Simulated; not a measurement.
# BeTe5: one candidate of a structure search, part 2 of 3

Where does this trial cell of BeTe5 go when cell and atoms are let free?

DFT PBE, scalar-relativistic, plane waves, PAW. The steps go on from the part before.

## (3) Rough relaxation on the coarse mesh

Contents of input.yaml:

```yaml
crystal:
  lattice:
    - [6.53138999, 0.0, 0.0]
    - [-3.26569499, 5.65634965, 0.0]
    - [0.0, 0.0, 5.91683656]
  atoms:
    - { symbol: Be, position: [0.0, 0.0, 0.5] }
    - { symbol: Te, position: [0.33333333, 0.66666667, 0.5] }
    - { symbol: Te, position: [0.0, 0.68848425, 0.0] }
    - { symbol: Te, position: [0.68848425, 0.0, 0.0] }
    - { symbol: Te, position: [0.31151575, 0.31151575, 0.0] }
    - { symbol: Te, position: [0.66666667, 0.33333333, 0.5] }
basis:
  ecutwfc: 420
kpoints:
  mp_grid: { grid: [3, 3, 4] }
hamiltonian:
  xc: pbe
scf:
  occupations: { method: gaussian, width: 0.1 }
  lower_state_search: "off"
output:
  forces: true
  stress: true
  eigenvalues: true
relax:
  adjacent_minimum: "off"
  f_tol: 0.04
  max_steps: 70
  cell: { stress_tol: 0.4 }
```

Launch:

```bash
$ dft run input.yaml --threads 1 --pin off --max-ram 2560MiB --backend cpu --events-out ev --progress --plain --runs-dir out
```

What it wrote:

```text
Warning: RAYON_NUM_THREADS=1 ignored (pool sized by the plan → 1); use --threads N
Engine: dft, x86_64-unknown-linux-gnu
Pseudopotentials: kind: paw
Pseudopotential: Be, paw, valence charge 2, recommended cutoff 420 eV (normal), Be.paw
Pseudopotential: Te, paw, valence charge 16, recommended cutoff 420 eV (normal), Te.paw
Functional definition: PBE
  parameter kappa = 0.804
  parameter beta = 0.06672455060314922
  exchange = pbe_x(kappa = kappa, mu = beta*pi^2/3)
  correlation = pbe_c(beta = beta)
Crystal: 6 atoms, lattice volume = 218.591 Å³
Basis set: ecut = 420 eV, 4231 PW (Γ), exchange–correlation on 90×90×80 points (8 copies of the dense FFT grid, shifted against one another)
Bands: 50, of which v1, the nominal top of the filled ones, is band 41 counted from 1 (40 counted from 0)
Symmetry: 12 space group operations
Space group: P-62m (ITA 189), of the structure as read, at distance tolerance 6.0e-5 Å
k-points: 9 of 36 (time reversal used)
Non-local potential: Be, projectors of the file, l = 0: 2, l = 1: 2, l = 2: 1
Non-local potential: Te, projectors of the file, l = 0: 2, l = 1: 2, l = 2: 2, l = 3: 2
PAW form: soft (Blöchl's): semilocal exchange-correlation on the pseudo side does not see the compensation charge
PAW one-centre angular grid: Be, 110 points (default); XC on 64 Gauss nodes
PAW one-centre angular grid: Te, 590 points (default); XC on 64 Gauss nodes
Initial density: superposition of atomic densities (neutral atoms: chi_scale 0, normalization atom), corrected by the library's trained network
Initial wavefunctions: pseudopotential atomic-orbital guess
Functional: x = pbe(κ = 0.804, μ = 0.2195149727645171), c = pbe(β = 0.06672455060314922)
SCF iter   1: F=—  HF=-34986.682752 eV  |F-HF|=—  |Δ(HF+E_count)|=         —  Δρ=1.70e-3  dr2=1.24e-2  ethr=1.77e-3  ⟨swp⟩=10.6  Hψ=1894  notcnv=0
preconditioner: auto → Kerker (q_TF=auto, 2.317 Å⁻¹)  [metal: Δε(μ)=0.071 eV  Ē_g=6.669 eV  σ=0.100 eV  W_gap=0.35  n_scr=46 (ndim 8)  ℏωp=14.2 eV  f_vac=0.000  D(μ)=8.71/eV (n_scr^D=70)]
SCF iter   2: F=—  HF=-34986.684026 eV  |F-HF|=—  |Δ(HF+E_count)|=   1.27e-3  Δρ=1.07e-3  dr2=4.41e-3  ethr=1.51e-5  ⟨swp⟩=2.0  Hψ=742  notcnv=0
SCF iter   3: F=—  HF=-34986.685296 eV  |F-HF|=—  |Δ(HF+E_count)|=   1.27e-3  Δρ=2.27e-4  dr2=2.24e-4  ethr=5.37e-6  ⟨swp⟩=2.0  Hψ=549  notcnv=0
SCF iter   4: F=—  HF=-34986.685304 eV  |F-HF|=—  |Δ(HF+E_count)|=   7.63e-6  Δρ=9.05e-5  dr2=2.98e-5  ethr=2.73e-7  ⟨swp⟩=2.6  Hψ=791  notcnv=0
SCF iter   5: F=—  HF=-34986.685281 eV  |F-HF|=—  |Δ(HF+E_count)|=   2.30e-5  Δρ=3.27e-5  dr2=3.54e-6  ethr=3.64e-8  ⟨swp⟩=1.7  Hψ=469  notcnv=0
SCF iter   6: F=—  HF=-34986.685282 eV  |F-HF|=—  |Δ(HF+E_count)|=   1.61e-6  Δρ=6.88e-6  dr2=2.10e-7  ethr=4.32e-9  ⟨swp⟩=2.0  Hψ=538  notcnv=0
SCF iter   7: F=-34986.685282 eV  HF=-34986.685282 eV  |F-HF|=1.86e-9  |Δ(HF+E_count)|=   9.48e-8  Δρ=2.29e-6  dr2=2.41e-8  ethr=1.22e-10  ⟨swp⟩=10.8  Hψ=1711  notcnv=0
SCF 1 converged in 7 iterations: F = -34986.685282 eV  dr2 = 2.41e-8
relax step   1: F+E_penalty+E_count = -34986.68528229 eV  Δ(F+E_penalty+E_count) = +0.000e0 eV  max|allowed force component| = 4.779e-1 eV/Å  Δτ_max = 0.0000 Å  P = -7.807 GPa  Ω = 218.591 Å³  (7 SCF iters, dr2 threshold 1.00e-7 eV, accepted)
Crystal: 6 atoms, lattice volume = 192.472 Å³
Basis set: ecut = 420 eV, 3763 PW (Γ), exchange–correlation on 90×90×80 points (8 copies of the dense FFT grid, shifted against one another)
Initial density: handed on by an earlier stage of this run
Initial wavefunctions: those handed on with the density
iter 1 solved again at ethr=7.27e-5 eV; its pass at ethr=3.10e-3 eV (dr2=5.96e-2 eV) is discarded
SCF iter   1: F=—  HF=-34987.992525 eV  |F-HF|=—  |Δ(HF+E_count)|=         —  Δρ=2.80e-3  dr2=5.88e-2  ethr=7.27e-5  ⟨swp⟩=1.9  Hψ=2233  notcnv=0
preconditioner: auto → Kerker (q_TF=auto, 2.367 Å⁻¹)  [metal: Δε(μ)=0.063 eV  Ē_g=7.112 eV  σ=0.100 eV  W_gap=0.32  n_scr=46 (ndim 8)  ℏωp=15.1 eV  f_vac=0.000  D(μ)=7.98/eV (n_scr^D=70)]
SCF iter   2: F=—  HF=-34987.987279 eV  |F-HF|=—  |Δ(HF+E_count)|=   5.25e-3  Δρ=1.74e-3  dr2=2.44e-2  ethr=7.17e-5  ⟨swp⟩=1.0  Hψ=450  notcnv=0
SCF iter   3: F=—  HF=-34987.983885 eV  |F-HF|=—  |Δ(HF+E_count)|=   3.39e-3  Δρ=2.60e-4  dr2=2.52e-4  ethr=2.97e-5  ⟨swp⟩=1.3  Hψ=456  notcnv=0
SCF iter   4: F=—  HF=-34987.983927 eV  |F-HF|=—  |Δ(HF+E_count)|=   4.19e-5  Δρ=1.32e-4  dr2=5.71e-5  ethr=3.08e-7  ⟨swp⟩=2.1  Hψ=594  notcnv=0
SCF iter   5: F=—  HF=-34987.983935 eV  |F-HF|=—  |Δ(HF+E_count)|=   8.63e-6  Δρ=3.55e-5  dr2=4.59e-6  ethr=6.97e-8  ⟨swp⟩=2.1  Hψ=555  notcnv=0
SCF iter   6: F=-34987.983935 eV  HF=-34987.983936 eV  |F-HF|=2.50e-7  |Δ(HF+E_count)|=   3.17e-7  Δρ=1.14e-5  dr2=5.17e-7  ethr=7.32e-10  ⟨swp⟩=8.0  Hψ=1863  notcnv=0
SCF 2 converged in 6 iterations: F = -34987.983935 eV  dr2 = 5.17e-7
relax step   2: F+E_penalty+E_count = -34987.98393541 eV  Δ(F+E_penalty+E_count) = -1.299e0 eV  max|allowed force component| = 5.113e-1 eV/Å  Δτ_max = 0.0660 Å  P = -6.263 GPa  Ω = 192.472 Å³  energy of the carried Pulay correction = +3.130e-3 eV  (6 SCF iters, dr2 threshold 6.00e-7 eV, accepted)
Crystal: 6 atoms, lattice volume = 172.825 Å³
Basis set: ecut = 420 eV, 3359 PW (Γ), exchange–correlation on 90×90×80 points (8 copies of the dense FFT grid, shifted against one another)
iter 1 solved again at ethr=1.43e-4 eV; its pass at ethr=3.10e-3 eV (dr2=1.17e-1 eV) is discarded
SCF iter   1: F=—  HF=-34988.748897 eV  |F-HF|=—  |Δ(HF+E_count)|=         —  Δρ=4.28e-3  dr2=1.16e-1  ethr=1.43e-4  ⟨swp⟩=2.0  Hψ=2203  notcnv=0
preconditioner: auto → Kerker (q_TF=auto, 2.409 Å⁻¹)  [metal: Δε(μ)=0.068 eV  Ē_g=7.633 eV  σ=0.100 eV  W_gap=0.34  n_scr=46 (ndim 8)  ℏωp=16.0 eV  f_vac=0.000  D(μ)=7.48/eV (n_scr^D=70)]
SCF iter   2: F=—  HF=-34988.733361 eV  |F-HF|=—  |Δ(HF+E_count)|=   1.55e-2  Δρ=2.15e-3  dr2=2.76e-2  ethr=1.42e-4  ⟨swp⟩=1.1  Hψ=451  notcnv=0
SCF iter   3: F=—  HF=-34988.729132 eV  |F-HF|=—  |Δ(HF+E_count)|=   4.23e-3  Δρ=6.17e-4  dr2=1.27e-3  ethr=3.36e-5  ⟨swp⟩=1.6  Hψ=468  notcnv=0
SCF iter   4: F=—  HF=-34988.729119 eV  |F-HF|=—  |Δ(HF+E_count)|=   1.30e-5  Δρ=2.29e-4  dr2=1.83e-4  ethr=1.55e-6  ⟨swp⟩=2.0  Hψ=577  notcnv=0
SCF iter   5: F=—  HF=-34988.729097 eV  |F-HF|=—  |Δ(HF+E_count)|=   2.27e-5  Δρ=7.61e-5  dr2=2.31e-5  ethr=2.23e-7  ⟨swp⟩=2.0  Hψ=591  notcnv=0
SCF iter   6: F=—  HF=-34988.729096 eV  |F-HF|=—  |Δ(HF+E_count)|=   5.64e-7  Δρ=2.31e-5  dr2=1.79e-6  ethr=2.82e-8  ⟨swp⟩=2.3  Hψ=630  notcnv=0
SCF iter   7: F=-34988.729096 eV  HF=-34988.729096 eV  |F-HF|=7.43e-8  |Δ(HF+E_count)|=   7.41e-8  Δρ=8.25e-6  dr2=1.97e-7  ethr=7.32e-10  ⟨swp⟩=7.4  Hψ=1802  notcnv=0
SCF 3 converged in 7 iterations: F = -34988.729096 eV  dr2 = 1.97e-7
relax step   3: F+E_penalty+E_count = -34988.72909586 eV  Δ(F+E_penalty+E_count) = -7.452e-1 eV  max|allowed force component| = 1.315e-2 eV/Å  Δτ_max = 0.0943 Å  P = -2.838 GPa  Ω = 172.825 Å³  energy of the carried Pulay correction = +5.761e-3 eV  (7 SCF iters, dr2 threshold 6.00e-7 eV, accepted)
[... from here on, the SCF cycles and remarks between the steps are left out ...]
relax step   4: F+E_penalty+E_count = -34989.02400015 eV  Δ(F+E_penalty+E_count) = -2.949e-1 eV  max|allowed force component| = 2.555e-1 eV/Å  Δτ_max = 0.0096 Å  P = -0.359 GPa  Ω = 162.588 Å³  energy of the carried Pulay correction = +7.240e-3 eV  (6 SCF iters, dr2 threshold 6.00e-7 eV, accepted)
relax step   5: F+E_penalty+E_count = -34989.39302043 eV  Δ(F+E_penalty+E_count) = -3.690e-1 eV  max|allowed force component| = 3.094e-1 eV/Å  Δτ_max = 0.0278 Å  P = +0.545 GPa  Ω = 157.289 Å³  energy of the carried Pulay correction = +8.037e-3 eV  (6 SCF iters, dr2 threshold 6.00e-7 eV, accepted)
relax step   6: F+E_penalty+E_count = -34989.70240400 eV  Δ(F+E_penalty+E_count) = -3.094e-1 eV  max|allowed force component| = 3.421e-2 eV/Å  Δτ_max = 0.0274 Å  P = +2.836 GPa  Ω = 152.898 Å³  energy of the carried Pulay correction = +8.715e-3 eV  (6 SCF iters, dr2 threshold 6.00e-7 eV, accepted)
relax step   7: F+E_penalty+E_count = -34990.35596456 eV  Δ(F+E_penalty+E_count) = -6.536e-1 eV  max|allowed force component| = 1.382e-1 eV/Å  Δτ_max = 0.0490 Å  P = +2.587 GPa  Ω = 156.507 Å³  energy of the carried Pulay correction = +8.157e-3 eV  (6 SCF iters, dr2 threshold 6.00e-7 eV, accepted)
relax step   8: F+E_penalty+E_count = -34990.80863069 eV  Δ(F+E_penalty+E_count) = -4.527e-1 eV  max|allowed force component| = 2.836e-1 eV/Å  Δτ_max = 0.0553 Å  P = +1.885 GPa  Ω = 160.861 Å³  energy of the carried Pulay correction = +7.498e-3 eV  (6 SCF iters, dr2 threshold 6.00e-7 eV, accepted)
relax step   9: F+E_penalty+E_count = -34990.99129123 eV  Δ(F+E_penalty+E_count) = -1.827e-1 eV  max|allowed force component| = 5.482e-4 eV/Å  Δτ_max = 0.1139 Å  P = -0.228 GPa  Ω = 168.622 Å³  energy of the carried Pulay correction = +6.359e-3 eV  (6 SCF iters, dr2 threshold 6.00e-7 eV, accepted)
relax step  10: F+E_penalty+E_count = -34990.98935160 eV  Δ(F+E_penalty+E_count) = +1.940e-3 eV  max|allowed force component| = 2.160e-2 eV/Å  Δτ_max = 0.0043 Å  P = +0.215 GPa  Ω = 167.376 Å³  energy of the carried Pulay correction = +6.539e-3 eV  (6 SCF iters, dr2 threshold 4.40e-7 eV, rejected (line search))
relax step  11: F+E_penalty+E_count = -34990.99223937 eV  Δ(F+E_penalty+E_count) = -9.481e-4 eV  max|allowed force component| = 4.695e-3 eV/Å  Δτ_max = 0.0015 Å  P = +0.010 GPa  Ω = 167.790 Å³  energy of the carried Pulay correction = +6.479e-3 eV  (6 SCF iters, accepted)
Basis set: ecut = 420 eV, 3277 PW (Γ), exchange–correlation on 100×100×50 points (8 copies of the dense FFT grid, shifted against one another)
Initial wavefunctions: pseudopotential atomic-orbital guess (no wavefunctions were taken with the density)
iter 1 solved again at ethr=7.51e-7 eV; its pass at ethr=3.10e-3 eV (dr2=6.15e-4 eV) is discarded
SCF iter   1: F=—  HF=-34990.991432 eV  |F-HF|=—  |Δ(HF+E_count)|=         —  Δρ=3.56e-4  dr2=6.73e-6  ethr=7.51e-7  ⟨swp⟩=2.9  Hψ=3060  notcnv=0
preconditioner: auto → Resta (q_TF=auto, 2.421 Å⁻¹)  ε∞=4.7  [insulator: Δε(μ)=0.148 eV  Ē_g=8.470 eV  σ=0.100 eV  W_gap=0.70  n_scr=32 (ndim 8)  ℏωp=16.2 eV  f_vac=0.005  D(μ)=4.69/eV (n_scr^D=32)  ε∞_Penn≈4.7]
SCF iter   2: F=—  HF=-34990.993443 eV  |F-HF|=—  |Δ(HF+E_count)|=   2.01e-3  Δρ=1.81e-4  dr2=1.70e-6  ethr=8.21e-9  ⟨swp⟩=2.0  Hψ=716  notcnv=0
SCF iter   3: F=—  HF=-34990.994126 eV  |F-HF|=—  |Δ(HF+E_count)|=   6.83e-4  Δρ=1.43e-5  dr2=2.51e-8  ethr=2.08e-9  ⟨swp⟩=2.0  Hψ=592  notcnv=0
iter 4 did not close the SCF: its close was put off for the readings that it lacked (scf_convergence_deferred on its scf_iter line)
SCF iter   4: F=-34990.994130 eV  HF=-34990.994129 eV  |F-HF|=3.59e-8  |Δ(HF+E_count)|=   3.61e-6  Δρ=1.66e-6  dr2=1.97e-9  ethr=3.06e-11  ⟨swp⟩=2.0  Hψ=747  notcnv=0
iter 5 did not close the SCF: its close was put off for the readings that it lacked (scf_convergence_deferred on its scf_iter line)
SCF iter   5: F=-34990.994130 eV  HF=-34990.994130 eV  |F-HF|=5.82e-11  |Δ(HF+E_count)|=   3.61e-8  Δρ=2.16e-7  dr2=1.87e-10  ethr=2.40e-12  ⟨swp⟩=2.0  Hψ=585  notcnv=0
SCF iter   6: F=-34990.994130 eV  HF=-34990.994130 eV  |F-HF|=2.91e-11  |Δ(HF+E_count)|=  8.00e-11  Δρ=9.61e-8  dr2=3.05e-11  ethr=1.00e-12  ⟨swp⟩=4.6  Hψ=1334  notcnv=0
SCF 12 converged in 6 iterations: F = -34990.994130 eV  dr2 = 3.05e-11
relax step  12: F+E_penalty+E_count = -34990.99412953 eV  Δ(F+E_penalty+E_count) = -1.890e-3 eV  max|allowed force component| = 4.667e-3 eV/Å  Δτ_max = 0.0000 Å  P = +0.045 GPa  Ω = 167.790 Å³  stress off target by 8.35e-2 GPa  SCF on the basis re-selected at this cell (its energy is not comparable with the rows above)  (6 SCF iters)
basis re-selected at this cell: Δ(F+E_penalty+E_count) = -1.890e-3 eV, ΔP = +0.035 GPa vs the last step (what re-selecting the basis moved, of the pressure what is left beyond the Pulay correction that the steps carried, after the strain that the cell walked since its last selection, with what the two solves' SCF thresholds leave and, on support functions, any second-order correction that the steps lacked; it is no measure of the basis error at this ecutwfc). The dense FFT grid was sized anew with the basis: this SCF ran on 50×50×25 points, the steps before it on 45×45×40, so part of this shift can come from that change (see relax.cell in the input reference). This SCF's stress stands 8.35e-2 GPa from its target on what of the cell is left free (relax.cell.stress_tol is 4.00e-1 GPa) and its largest allowed force component is 4.67e-3 eV/Å (relax.f_tol is 4.00e-2 eV/Å): within both
SCF converged after 6 iterations
Free energy (F): -34990.994130 eV
Harris-Foulkes:  -34990.994130 eV  (|F-HF|=2.91e-11)
Internal energy: -34990.970698 eV  (E = F + TS)
E sigma→0 (E₀):  -34990.982414 eV
Entropy (-TS):   -0.023431 eV (-3.905 meV/atom)
Fermi energy:    9.318803 eV
--- Per-component energies (eV) ---
  E_band       = -1256.540996
  E_kinetic    = 918.428594
  E_local      = -6039.535023  (includes V_loc(G=0)·N_el)
  E_nonlocal   = -1548.075192
  E_hartree    = 3924.989960
  E_xc         = -639.064693
  E_vxc        = -538.622011  (∫ρ·V_xc dr)
  E_paw        = -23369.568995  (= ΣΔE_a)
  E_vpaw       = -1898.716503  (= ΣTr[D̂ρ^β])
  E_aug_tail   = -0.001002  (compensation charges beyond the density's cutoff)
  E_ewald      = -8238.144346
  E_smearing   = -0.023431  (= −TS)
  E_closure    = 0.000000  (closes the sum)
  Σ components = -34990.994130   (vs F -34990.994130, Δ=0.00e0)
--- Forces (eV/Å), atoms counted from 1 ---
  atom   1  Be     0.00000000     0.00000000    -0.00000000
  atom   2  Te    -0.00000000    -0.00000000    -0.00000000
  atom   3  Te    -0.00233360     0.00404191    -0.00000000
  atom   4  Te     0.00466720    -0.00000000    -0.00000000
  atom   5  Te    -0.00233360    -0.00404191    -0.00000000
  atom   6  Te     0.00000000     0.00000000     0.00000000
  max |Σ_I F_I| component: 1.35e-17 eV/Å
--- Stress (GPa, compression-positive) ---
        0.083450       0.000000       0.000000
        0.000000       0.083450      -0.000000
        0.000000      -0.000000      -0.031922
  P = ⅓ Tr σ = 0.0450 GPa (0.450 kbar)
--- Band table (eV; the first three rows and the last of 9) ---
  k-point 0: bands = ["-27.9128", "-27.9077", "-27.9077", "-27.8958", "-27.8958", "-27.8814", "-27.8551", "-27.8510", "-27.8510", "-27.8473", "-27.8456", "-27.8455", "-27.8455", "-27.8363", "-27.8363", "-27.4611", "-27.4604", "-27.4465", "-27.4465", "-27.4462", "-27.4462", "-27.4311", "-27.4311", "-27.4305", "-27.4305", "-4.1104", "-1.9407", "-1.9407", "-1.6311", "-1.1190", "4.1765", "4.1765", "5.3485", "6.9766", "7.3898", "7.3898", "9.4744", "9.4744", "9.5605", "9.7906", "9.8555", "9.8555", "9.9826", "10.4458", "10.4458", "11.9891", "14.2408", "14.2408", "14.4499", "14.8681"]
  k-point 1: bands = ["-27.9127", "-27.9079", "-27.9079", "-27.8955", "-27.8955", "-27.8813", "-27.8565", "-27.8520", "-27.8520", "-27.8468", "-27.8468", "-27.8468", "-27.8423", "-27.8313", "-27.8313", "-27.4564", "-27.4556", "-27.4481", "-27.4481", "-27.4474", "-27.4474", "-27.4308", "-27.4308", "-27.4303", "-27.4303", "-3.6064", "-1.5396", "-1.5396", "-1.2472", "-1.0582", "4.0694", "4.8025", "4.8025", "5.8407", "6.2766", "6.2766", "6.6224", "8.1425", "8.1425", "8.6271", "9.2027", "9.2027", "10.9793", "10.9793", "11.3008", "13.6129", "13.9211", "13.9211", "15.0141", "15.6968"]
  k-point 2: bands = ["-27.9126", "-27.9081", "-27.9081", "-27.8953", "-27.8953", "-27.8811", "-27.8579", "-27.8530", "-27.8530", "-27.8481", "-27.8481", "-27.8480", "-27.8373", "-27.8264", "-27.8264", "-27.4516", "-27.4508", "-27.4496", "-27.4496", "-27.4485", "-27.4485", "-27.4306", "-27.4306", "-27.4300", "-27.4300", "-2.7384", "-1.4401", "-1.0107", "-1.0107", "-0.7493", "3.6865", "4.1014", "4.5251", "4.5251", "4.9762", "6.2967", "6.2967", "7.2134", "7.2134", "8.7196", "9.5897", "9.5897", "9.7117", "9.7117", "11.8884", "12.1085", "14.7592", "14.7592", "15.4137", "15.4137"]
  k-point 8: bands = ["-27.9130", "-27.9075", "-27.9075", "-27.8954", "-27.8954", "-27.8818", "-27.8582", "-27.8531", "-27.8531", "-27.8484", "-27.8477", "-27.8477", "-27.8372", "-27.8265", "-27.8265", "-27.4512", "-27.4512", "-27.4497", "-27.4491", "-27.4491", "-27.4484", "-27.4312", "-27.4303", "-27.4303", "-27.4294", "-2.5607", "-1.2109", "-1.2109", "-1.1048", "-1.1048", "3.1385", "4.9324", "4.9324", "5.0113", "5.1093", "5.1093", "7.4630", "7.9248", "7.9248", "8.6067", "8.8411", "8.9120", "8.9120", "10.4320", "10.4320", "12.5972", "12.5972", "12.6926", "13.0558", "16.8441"]
--- Relaxed structure (11 steps of the walk, 10 accepted, 1 SCFs on fresh bases) ---
  F+E_penalty+E_count = -34990.99412953 eV   max|allowed force component| = 4.667e-3 eV/Å   (the final SCF, on the basis selected at the relaxed cell)
  cell:  # Å, volume = 167.7903 Å³
    - [7.212090497900237, -3.1876080478664573e-9, -1.422131136966798e-26]
    - [-3.6060452461895687, 6.24585358716777, 2.786548433575679e-17]
    - [1.749825115284138e-33, 2.9148749032659457e-17, 3.724893175217352]
  atoms:
    - { symbol: Be, position: [-6.77662277015912e-19, -1.2778585003491674e-18, 0.49999999999999994] }
    - { symbol: Te, position: [0.33333333333333326, 0.6666666666666665, 0.49999999999999994] }
    - { symbol: Te, position: [-5.551115123125783e-17, 0.7392322697683966, -8.976866256079206e-19] }
    - { symbol: Te, position: [0.7392322697683967, -3.7786437562034857e-19, 4.581397226858925e-28] }
    - { symbol: Te, position: [0.2607677302316032, 0.26076773023160327, 8.976866251497808e-19] }
    - { symbol: Te, position: [0.6666666666666665, 0.3333333333333333, 0.49999999999999994] }
```

Wall time 2.8 min (1 thread of Intel Xeon at 2.50GHz (Skylake/Cascade Lake), shared host); peak memory 0.48 GiB.

Relaxation path:

```csv
step,energy from step 1 (eV/cell),largest force component (eV/Å),pressure (GPa),volume (Å³)
1,0.0000,0.4779,-7.81,218.59
2,-1.2987,0.5113,-6.26,192.47
3,-2.0438,0.0131,-2.84,172.83
4,-2.3387,0.2555,-0.36,162.59
5,-2.7077,0.3094,0.54,157.29
6,-3.0171,0.0342,2.84,152.90
7,-3.6707,0.1382,2.59,156.51
8,-4.1233,0.2836,1.88,160.86
9,-4.3060,0.0005,-0.23,168.62
10,-4.3041,0.0216,0.22,167.38
11,-4.3070,0.0047,0.01,167.79
12,-4.3088,0.0047,0.04,167.79
```

Step 1 is the start. Step 12 repeats the geometry before it on a plane-wave basis chosen anew for that cell, so its energy need not be comparable with the rows above. Step 10 was tried and not accepted.

|  | before | after | change |
| --- | --- | --- | --- |
| a (Å) | 6.531 | 7.212 | +10.4 % |
| b (Å) | 6.531 | 7.212 | +10.4 % |
| c (Å) | 5.917 | 3.725 | -37.0 % |
| volume (Å³/atom) | 36.43 | 27.97 | -23.2 % |
| shortest distance (Å) | 3.524 | 2.647 | -24.9 % |
| space group (0.01 Å) | P-62m | P-62m | same |

The run keeps the 12 symmetry operations of the start, so it could not have lowered the symmetry.

## (4) Coarse relaxation, continued

The end of the coarse run is made exact in the group found at a tolerance of 0.06 Å and reduced to its primitive cell.

Contents of input.yaml:

```yaml
crystal:
  lattice:
    - [7.2120904979, 0.0, 0.0]
    - [-3.606045249, 6.2458535856, 0.0]
    - [0.0, 0.0, 3.7248931752]
  atoms:
    - { symbol: Be, position: [0.0, 0.0, 0.5] }
    - { symbol: Te, position: [0.3333333333, 0.6666666667, 0.5] }
    - { symbol: Te, position: [0.0, 0.7392322698, 0.0] }
    - { symbol: Te, position: [0.7392322698, 0.0, 0.0] }
    - { symbol: Te, position: [0.2607677302, 0.2607677302, 0.0] }
    - { symbol: Te, position: [0.6666666667, 0.3333333333, 0.5] }
basis:
  ecutwfc: 420
kpoints:
  mp_grid: { grid: [3, 3, 6] }
hamiltonian:
  xc: pbe
scf:
  occupations: { method: gaussian, width: 0.1 }
  lower_state_search: "off"
output:
  forces: true
  stress: true
  eigenvalues: true
relax:
  adjacent_minimum: "off"
  f_tol: 0.04
  max_steps: 70
  cell: { stress_tol: 0.4 }
```

Launch:

```bash
$ dft run input.yaml --threads 1 --pin off --max-ram 2560MiB --backend cpu --events-out ev --progress --plain --runs-dir out
```

What it wrote, shortened:

```text
[...]
relax step   4: F+E_penalty+E_count = -34990.95202828 eV  Δ(F+E_penalty+E_count) = -1.292e-4 eV  max|allowed force component| = 1.411e-2 eV/Å  Δτ_max = 0.0000 Å  P = +0.048 GPa  Ω = 168.460 Å³  stress off target by 1.11e-1 GPa  SCF on the basis re-selected at this cell (its energy is not [...]
SCF converged after 3 iterations
Free energy (F): -34990.952028 eV
[...]
E sigma→0 (E₀):  -34990.933113 eV
[...]
  atoms:
    - { symbol: Be, position: [3.161665981353936e-20, 2.3145001349014535e-20, 0.5] }
    - { symbol: Te, position: [0.3333333333333334, 0.666666666666667, 0.5] }
    - { symbol: Te, position: [1.1983296296543714e-71, 0.7404450125860246, -2.6727647100921956e-51] }
    - { symbol: Te, position: [0.7404450125860246, 2.839749332309617e-20, 1.3363823550460978e-51] }
    - { symbol: Te, position: [0.25955498741397554, 0.2595549874139756, 0.0] }
    - { symbol: Te, position: [0.6666666666666667, 0.33333333333333337, 0.5] }
```

Wall time 70 s (1 thread of Intel Xeon at 2.50GHz (Skylake/Cascade Lake), shared host); peak memory 0.43 GiB.

(Continued in part 3 of 3.)
